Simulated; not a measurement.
# LaSb (rocksalt): Hubbard U from linear response, part 4 of 4


DFT with U by linear response, scalar-relativistic, plane waves, PAW.

### Step 5. PBE, one shot, started from U = 0, 2×2×2 q-mesh, atomic projectors

Contents of input.yaml:

```yaml
crystal:
  lattice:
    - [0.0, 3.2449990147, 3.2449990147]
    - [3.2449990147, 0.0, 3.2449990147]
    - [3.2449990147, 3.2449990147, 0.0]
  atoms:
    - { symbol: La, position: [0.5, 0.5, 0.5] }
    - { symbol: Sb, position: [0.0, 0.0, 0.0] }
basis:
  ecutwfc: 420
  ecutrho_ratio: 4
kpoints:
  mp_grid: { grid: [6, 6, 6] }
hamiltonian:
  xc: pbe
  hubbard:
    sites: [{ species: La, l: f, u_eff: linear-response }]
    lr: { qmesh: [2, 2, 2] }
    projectors: atomic
scf:
  occupations: { method: gaussian, width: 0.05 }
output:
  forces: true
  stress: true
  eigenvalues: true
  populations: true
  hubbard: { sites: [{ species: La, l: f }] }
  dos: { projected: true, de: 0.02 }
  write_density: true
  write_potential: true
  elf: true
  volumetric_format: npy
```

Command:

```bash
> dft run input.yaml --threads 4 --pin off --max-ram 6144MiB --backend cpu --events-out ev --progress --plain --runs-dir out
```

Log:

```text
Warning: output.stress: scf.convergence.dr2_threshold = 1e-7 eV (the SCF's general default) is looser than the 2e-10 eV advised for a printed stress (1e-10 eV for each atom of the cell: 2). What an SCF threshold leaves in a stress goes as its square root, and in the free energy as the threshold itself, and one threshold admits the most on a small cell: of the crystals measured, under no hybrid functional and no lock of the moments, on runs that ended without the residual-converged pass, on stresses that held no estimate of that error, the worst erred by over 100 MPa in a component at 1e-7 eV an atom and by under 5 at 1e-10. Set scf.convergence.dr2_threshold to 2e-10 eV or tighter. The threshold is an SCF's pass mark: one that does not reach it within its budget of iterations ends unconverged, or closes short of it on a stop that the run arms, and scf.convergence.dr2_threshold's page says what that costs each kind of run
Warning: RAYON_NUM_THREADS=4 ignored (pool sized by the plan → 4); use --threads N
Engine: dft, x86_64-unknown-linux-gnu
Pseudopotentials: kind: paw
Pseudopotential: La, paw, valence charge 11, recommended cutoff 420 eV (normal), La.paw
Pseudopotential: Sb, paw, valence charge 15, recommended cutoff 420 eV (normal), Sb.paw
Functional definition: PBE
  parameter kappa = 0.804
  parameter beta = 0.06672455060314922
  exchange = pbe_x(kappa = kappa, mu = beta*pi^2/3)
  correlation = pbe_c(beta = beta)
davidson cushion auto → on  (block headroom 4 < Hubbard manifold empty extent 7; pin scf.eigensolver.cushion to override)
LR-U cycle 1: input U_eff = [0.000] eV
Crystal: 2 atoms, lattice volume = 68.340 Å³
Basis set: ecut = 420 eV, 1363 PW (Γ), exchange–correlation on 64×64×64 points (8 copies of the dense FFT grid, shifted against one another)
Bands: 17, of which v1, the nominal top of the filled ones, is band 13 counted from 1 (12 counted from 0)
Symmetry: 48 space group operations
Space group: Fm-3m (ITA 225), of the structure as read, at distance tolerance 4.1e-5 Å
k-points: 16 of 216
Non-local potential: La, projectors of the file, l = 0: 3, l = 1: 2, l = 2: 2, l = 3: 3
Non-local potential: Sb, projectors of the file, l = 0: 2, l = 1: 2, l = 2: 2, l = 3: 2
PAW form: soft (Blöchl's): semilocal exchange-correlation on the pseudo side does not see the compensation charge
PAW one-centre angular grid: La, 590 points (default); XC on 64 Gauss nodes
PAW one-centre angular grid: Sb, 590 points (default); XC on 64 Gauss nodes
Initial density: superposition of atomic densities (chi_scale 0.1, normalization cell, long waves kept (reshape's long-wave potential 0.00 eV rms))
Initial wavefunctions: pseudopotential atomic-orbital guess
Functional: x = pbe(κ = 0.804, μ = 0.2195149727645171), c = pbe(β = 0.06672455060314922)
iter 1 solved again at ethr=4.26e-3 eV; its pass at ethr=1.00e-1 eV (dr2=1.11e0 eV) is discarded
SCF iter   1: F=—  HF=-12737.426403 eV  |F-HF|=—  |Δ(HF+E_count)|=         —  Δρ=2.95e-2  dr2=1.07e0  ethr=4.26e-3  ⟨swp⟩=4.0  Hψ=1534  notcnv=0
preconditioner: auto → none  [insulator: Δε(μ)=0.346 eV  Ē_g=4.240 eV  σ=0.050 eV  W_gap=0.63  n_scr=14 (ndim 8)  ℏωp=12.7 eV  f_vac=0.000  D(μ)=1.78/eV (n_scr^D=14)  ε∞_Penn≈10.0]
SCF iter   2: F=—  HF=-12737.185894 eV  |F-HF|=—  |Δ(HF+E_count)|=   2.41e-1  Δρ=1.58e-2  dr2=3.04e-1  ethr=4.13e-3  ⟨swp⟩=6.0  Hψ=1027  notcnv=0  defer=3
iter 3 solved again at ethr=1.13e-4 eV; its pass at ethr=1.17e-3 eV (dr2=2.93e-2 eV) is discarded
SCF iter   3: F=—  HF=-12737.114899 eV  |F-HF|=—  |Δ(HF+E_count)|=   7.10e-2  Δρ=7.50e-3  dr2=2.94e-2  ethr=1.13e-4  ⟨swp⟩=3.2  Hψ=1511  notcnv=0
SCF iter   4: F=—  HF=-12737.121806 eV  |F-HF|=—  |Δ(HF+E_count)|=   6.91e-3  Δρ=9.21e-4  dr2=9.87e-4  ethr=1.13e-4  ⟨swp⟩=5.7  Hψ=787  notcnv=0  defer=13
SCF iter   5: F=—  HF=-12737.121631 eV  |F-HF|=—  |Δ(HF+E_count)|=   1.75e-4  Δρ=2.83e-4  dr2=4.62e-5  ethr=3.80e-6  ⟨swp⟩=4.6  Hψ=944  notcnv=0  defer=1
SCF iter   6: F=—  HF=-12737.121616 eV  |F-HF|=—  |Δ(HF+E_count)|=   1.46e-5  Δρ=8.83e-5  dr2=3.48e-6  ethr=1.78e-7  ⟨swp⟩=3.8  Hψ=684  notcnv=0
SCF iter   7: F=—  HF=-12737.121617 eV  |F-HF|=—  |Δ(HF+E_count)|=   4.14e-7  Δρ=2.52e-5  dr2=6.21e-7  ethr=1.34e-8  ⟨swp⟩=4.8  Hψ=692  notcnv=0
SCF iter   8: F=—  HF=-12737.121617 eV  |F-HF|=—  |Δ(HF+E_count)|=   1.65e-7  Δρ=9.38e-6  dr2=5.48e-8  ethr=2.39e-9  ⟨swp⟩=4.5  Hψ=797  notcnv=0
[... 1 line left out ...]
SCF iter  10: F=—  HF=-12737.121617 eV  |F-HF|=—  |Δ(HF+E_count)|=  5.73e-10  Δρ=2.63e-7  dr2=9.63e-11  ethr=1.88e-12  ⟨swp⟩=5.6  Hψ=992  notcnv=0
SCF iter  11: F=—  HF=-12737.121617 eV  |F-HF|=—  |Δ(HF+E_count)|=  2.36e-11  Δρ=1.40e-7  dr2=2.37e-11  ethr=1.00e-12  ⟨swp⟩=4.2  Hψ=635  notcnv=0
SCF iter  12: F=-12737.121617 eV  HF=-12737.121617 eV  |F-HF|=9.09e-12  |Δ(HF+E_count)|=    0.00e0  Δρ=5.54e-8  dr2=4.96e-12  ethr=1.00e-12  ⟨swp⟩=2.0  Hψ=543  notcnv=0
SCF 1 converged in 12 iterations: F = -12737.121617 eV  dr2 = 4.96e-12
LR-U reference ψ shed before the perturbed-orbit SCFs — 0.01 GiB of wavefunction and exchange-operator storage released
NSCF: frozen V_eff on 16 k-points
NSCF: frozen V_eff on 64 k-points
DFPT response loops at q = (0, 0, -0.5) (fractional): preconditioner auto → Kerker (q_TF=auto, 2.322 Å⁻¹) (partly filled bands, converged f_vac=0.000); β = 1.00, the filter's whole step (`scf.mixing.beta` (0.50) is not read by the response loops under this deck's `scf.mixing.preconditioner`; to damp them name `kerker` or `kerker_dos`, under which they read `scf.mixing.beta`, and type it under 1.00, their step now; both keys bind the ground state too); Broyden in place of MSR1
NSCF: frozen V_eff on 60 k-points
DFPT response loops at q = (0, -0.5, -0.5) (fractional): mixed as the last ones told, above
NSCF: frozen V_eff on 16 k-points
DFPT response loops at q = (0, 0, 0) (fractional): mixed as the last ones told, above
LR-U cycle 1: largest |computed − input| of the U and V asked for = 2.4557 eV
LR-U result after 1 cycle(s), on the 2×2×2 q mesh at shift [0, 0, 0]:
  orbit [0]: n₀ = 0.2959, χ₀ = -0.1700 eV⁻¹, χ = -0.1198 eV⁻¹, U = 2.456 eV (written back: yes)
  q = [0.0000, 0.0000, 0.0000], weight 0.1250: sites [0] shifted on 16 pairs of k-points with 17 bands, 6 passes, the loops' stops and last bands leave some 3.4e-5 eV⁻¹ in χ
  q = [0.0000, 0.0000, -0.5000], weight 0.5000: sites [0] shifted on 32 pairs of k-points with 17 bands, 4 passes, the loops' stops and last bands leave some 4.5e-5 eV⁻¹ in χ
  q = [0.0000, -0.5000, -0.5000], weight 0.3750: sites [0] shifted on 30 pairs of k-points with 17 bands, 6 passes, the loops' stops and last bands leave some 3.7e-5 eV⁻¹ in χ
SCF iter   1: F=—  HF=-12737.117987 eV  |F-HF|=—  |Δ(HF+E_count)|=         —  Δρ=2.96e-2  dr2=8.76e-1  ethr=3.10e-3  ⟨swp⟩=5.4  Hψ=1234  notcnv=0
preconditioner: auto → none  [insulator: Δε(μ)=0.415 eV  Ē_g=5.127 eV  σ=0.050 eV  W_gap=0.54  n_scr=14 (ndim 8)  ℏωp=12.7 eV  f_vac=0.000  D(μ)=1.66/eV (n_scr^D=14)  ε∞_Penn≈7.1]
SCF iter   2: F=—  HF=-12736.862572 eV  |F-HF|=—  |Δ(HF+E_count)|=   2.55e-1  Δρ=1.31e-2  dr2=1.73e-1  ethr=3.10e-3  ⟨swp⟩=3.0  Hψ=718  notcnv=0  defer=1
SCF iter   3: F=—  HF=-12736.833761 eV  |F-HF|=—  |Δ(HF+E_count)|=   2.88e-2  Δρ=6.52e-3  dr2=2.00e-2  ethr=6.65e-4  ⟨swp⟩=4.1  Hψ=478  notcnv=0  defer=1
SCF iter   4: F=—  HF=-12736.839108 eV  |F-HF|=—  |Δ(HF+E_count)|=   5.35e-3  Δρ=1.13e-3  dr2=6.11e-4  ethr=7.68e-5  ⟨swp⟩=3.1  Hψ=563  notcnv=0  defer=1
SCF iter   5: F=—  HF=-12736.839330 eV  |F-HF|=—  |Δ(HF+E_count)|=   2.22e-4  Δρ=1.38e-4  dr2=6.84e-6  ethr=2.35e-6  ⟨swp⟩=2.3  Hψ=474  notcnv=0  defer=1
SCF iter   6: F=—  HF=-12736.839337 eV  |F-HF|=—  |Δ(HF+E_count)|=   6.75e-6  Δρ=1.98e-5  dr2=1.80e-7  ethr=2.63e-8  ⟨swp⟩=2.1  Hψ=473  notcnv=0  defer=1
SCF iter   7: F=-12736.839337 eV  HF=-12736.839337 eV  |F-HF|=1.39e-9  |Δ(HF+E_count)|=   3.51e-8  Δρ=3.36e-6  dr2=4.13e-9  ethr=3.85e-10  ⟨swp⟩=11.2  Hψ=2322  notcnv=0
SCF 2 converged in 7 iterations: F = -12736.839337 eV  dr2 = 4.13e-9
SCF converged after 7 iterations
Free energy (F): -12736.839337 eV
Harris-Foulkes:  -12736.839337 eV  (|F-HF|=1.39e-9)
Internal energy: -12736.837619 eV  (E = F + TS)
E sigma→0 (E₀):  -12736.838478 eV
Entropy (-TS):   -0.001718 eV (-0.859 meV/atom)
Fermi energy:    9.647032 eV
--- Per-component energies (eV) ---
  E_band       = -214.029622
  E_kinetic    = 400.002047
  E_local      = -2062.348556  (includes V_loc(G=0)·N_el)
  E_nonlocal   = 456.964149
  E_hartree    = 897.882186
  E_xc         = -278.522984
  E_vxc        = -244.817111  (∫ρ·V_xc dr)
  E_hubbard    = 0.219267  (on-site DFT+U / exact-exchange correction)
  E_vhub       = 0.215606  (the Hubbard potential's part of the band-sum identity)
  E_paw        = -9992.224320  (= ΣΔE_a)
  E_vpaw       = -559.810321  (= ΣTr[D̂ρ^β])
  E_aug_tail   = -0.000002  (compensation charges beyond the density's cutoff)
  E_ewald      = -2158.809406
  E_smearing   = -0.001718  (= −TS)
  E_closure    = -0.000000  (closes the sum)
  Σ components = -12736.839337   (vs F -12736.839337, Δ=0.00e0)
--- Forces (eV/Å), atoms counted from 1 ---
  atom   1  La     0.00000000    -0.00000000     0.00000000
  atom   2  Sb    -0.00000000     0.00000000    -0.00000000
  max |Σ_I F_I| component: 2.12e-29 eV/Å
--- Stress (GPa, compression-positive) ---
        2.091501       0.000000       0.000000
       -0.000000       2.091501      -0.000000
        0.000000       0.000000       2.091501
  P = ⅓ Tr σ = 2.0915 GPa (20.915 kbar)
--- Band table (eV; the first three rows and the last of 16) ---
  k-point 0: bands = ["-23.0692", "-17.9868", "-17.9868", "-17.9585", "-17.9585", "-17.9585", "-6.6415", "-6.6415", "-6.6415", "0.7157", "10.1766", "10.1766", "10.1766", "10.8962", "10.8962", "10.8962", "11.5743"]
  k-point 1: bands = ["-23.0647", "-17.9871", "-17.9871", "-17.9582", "-17.9579", "-17.9579", "-6.7284", "-6.6428", "-6.6428", "1.0041", "8.7667", "9.2300", "9.2300", "11.2521", "11.2682", "11.2682", "12.3565"]
  k-point 2: bands = ["-23.0557", "-17.9878", "-17.9878", "-17.9577", "-17.9568", "-17.9568", "-6.8921", "-6.6450", "-6.6450", "1.6581", "7.1379", "8.3231", "8.3231", "11.7079", "12.0602", "12.0602", "12.6482"]
  k-point 15: bands = ["-23.0480", "-17.9865", "-17.9803", "-17.9582", "-17.9562", "-17.9554", "-6.8437", "-6.7717", "-6.7447", "1.5086", "8.1660", "8.2661", "8.4876", "11.0433", "12.3786", "12.6247", "12.6398"]
Occupation matrices written to <dir>
--- Löwdin populations: 2 sites ---
  site symbol       q [e]
     0     La     10.7611
     1     Sb     15.2114
  spilling = 0.001058 (of n_electrons = 26.000000)
--- Occupation matrices: 1 shell (run DFT+U table (atomic); ε = 3.99e-4) ---
  La0 f_4F: site group Oh (m-3m)
  La0 f_4F -      Tr n = 0.0908  λ = 0.002 0.010 0.010 0.010 0.020 0.020 0.020  [xyz 1.00 (A2u 1.00) A2u(1.00) | 3× z(x2-y2) 0.33 (T2u 1.00) T2u(1.00) | 3× z3 0.33 (T1u 1.00) T1u(1.00)]
  Tr n, λ and their labels are of the run-group-symmetrised matrices; stabiliser: 96 of 96 elements of G0×{1,Θ} (closed), max defect 9.8e-17 at τ = 8.5e-5
```

It took 4.3 s on 4 threads of Intel Xeon Platinum 8488C (Sapphire Rapids), shared host; peak memory 0.52 GiB.

This gives: volume 34.170 Å³/atom, pressure 2.09 GPa, metallic.

U = χ0⁻¹ − χ⁻¹ is taken from the full response matrices; their on-site elements and the result:

| shell on atoms | occupation in the state that responds | χ0 (1/eV) | χ (1/eV) | U (eV) |
| --- | --- | --- | --- | --- |
| La 1 | 0.30 | -0.17 | -0.12 | 2.46 |

Counts of states by energy window, in eV from the Fermi level:

| from | to | total | Sb 5p | La 5d |
| --- | --- | --- | --- | --- |
| -7 | -6 | 0.00 | 0.00 | 0.00 |
| -6 | -5 | 0.00 | 0.00 | 0.00 |
| -5 | -4 | 0.00 | 0.00 | 0.00 |
| -4 | -3 | 0.01 | 0.00 | 0.00 |
| -3 | -2 | 1.36 | 0.76 | 0.34 |
| -2 | -1 | 3.18 | 1.88 | 1.09 |
| -1 | 0 | 1.43 | 0.85 | 0.48 |
| 0 | 1 | 0.29 | 0.08 | 0.18 |

Below -7 eV the file holds 2.0 more states, down to its end at -10 eV.

The projection uses the shells of the potentials' files: it has no valence p orbitals on La, so such weight is missing from the shares.

### Step 6. Results

This closing draws on all 4 parts.

| protocol | U (eV) | gap with that U (eV) | pressure (GPa) | wall time | CPU time |
| --- | --- | --- | --- | --- | --- |
| PBE, one shot, started from U = 0, 2×2×2 q-mesh, all-electron orthogonalised atomic projectors | 4.16 on La | metal | 1.8 | 4.8 s | 17 s |
| PBE, self-consistent, started from U = 0, 2×2×2 q-mesh, all-electron orthogonalised atomic projectors | 3.18 on La | metal | 1.8 | 26 s | 93 s |
| LDA, one shot, started from U = 0, 2×2×2 q-mesh, all-electron orthogonalised atomic projectors | 4.25 on La | metal | -2.0 | 4.3 s | 15 s |
| PBE, one shot, started from U = 0, 2×2×2 q-mesh, atomic projectors | 2.46 on La | metal | 2.1 | 4.3 s | 15 s |

U on the La atoms ranges from 2.5 to 4.2 eV over these protocols: it depends on the protocol, as the rows show. The base state had no gap (PBE); with the computed U the gap is zero in every run. Spin–orbit coupling is left out, though the cell holds La; it can open a gap where p bands cross.
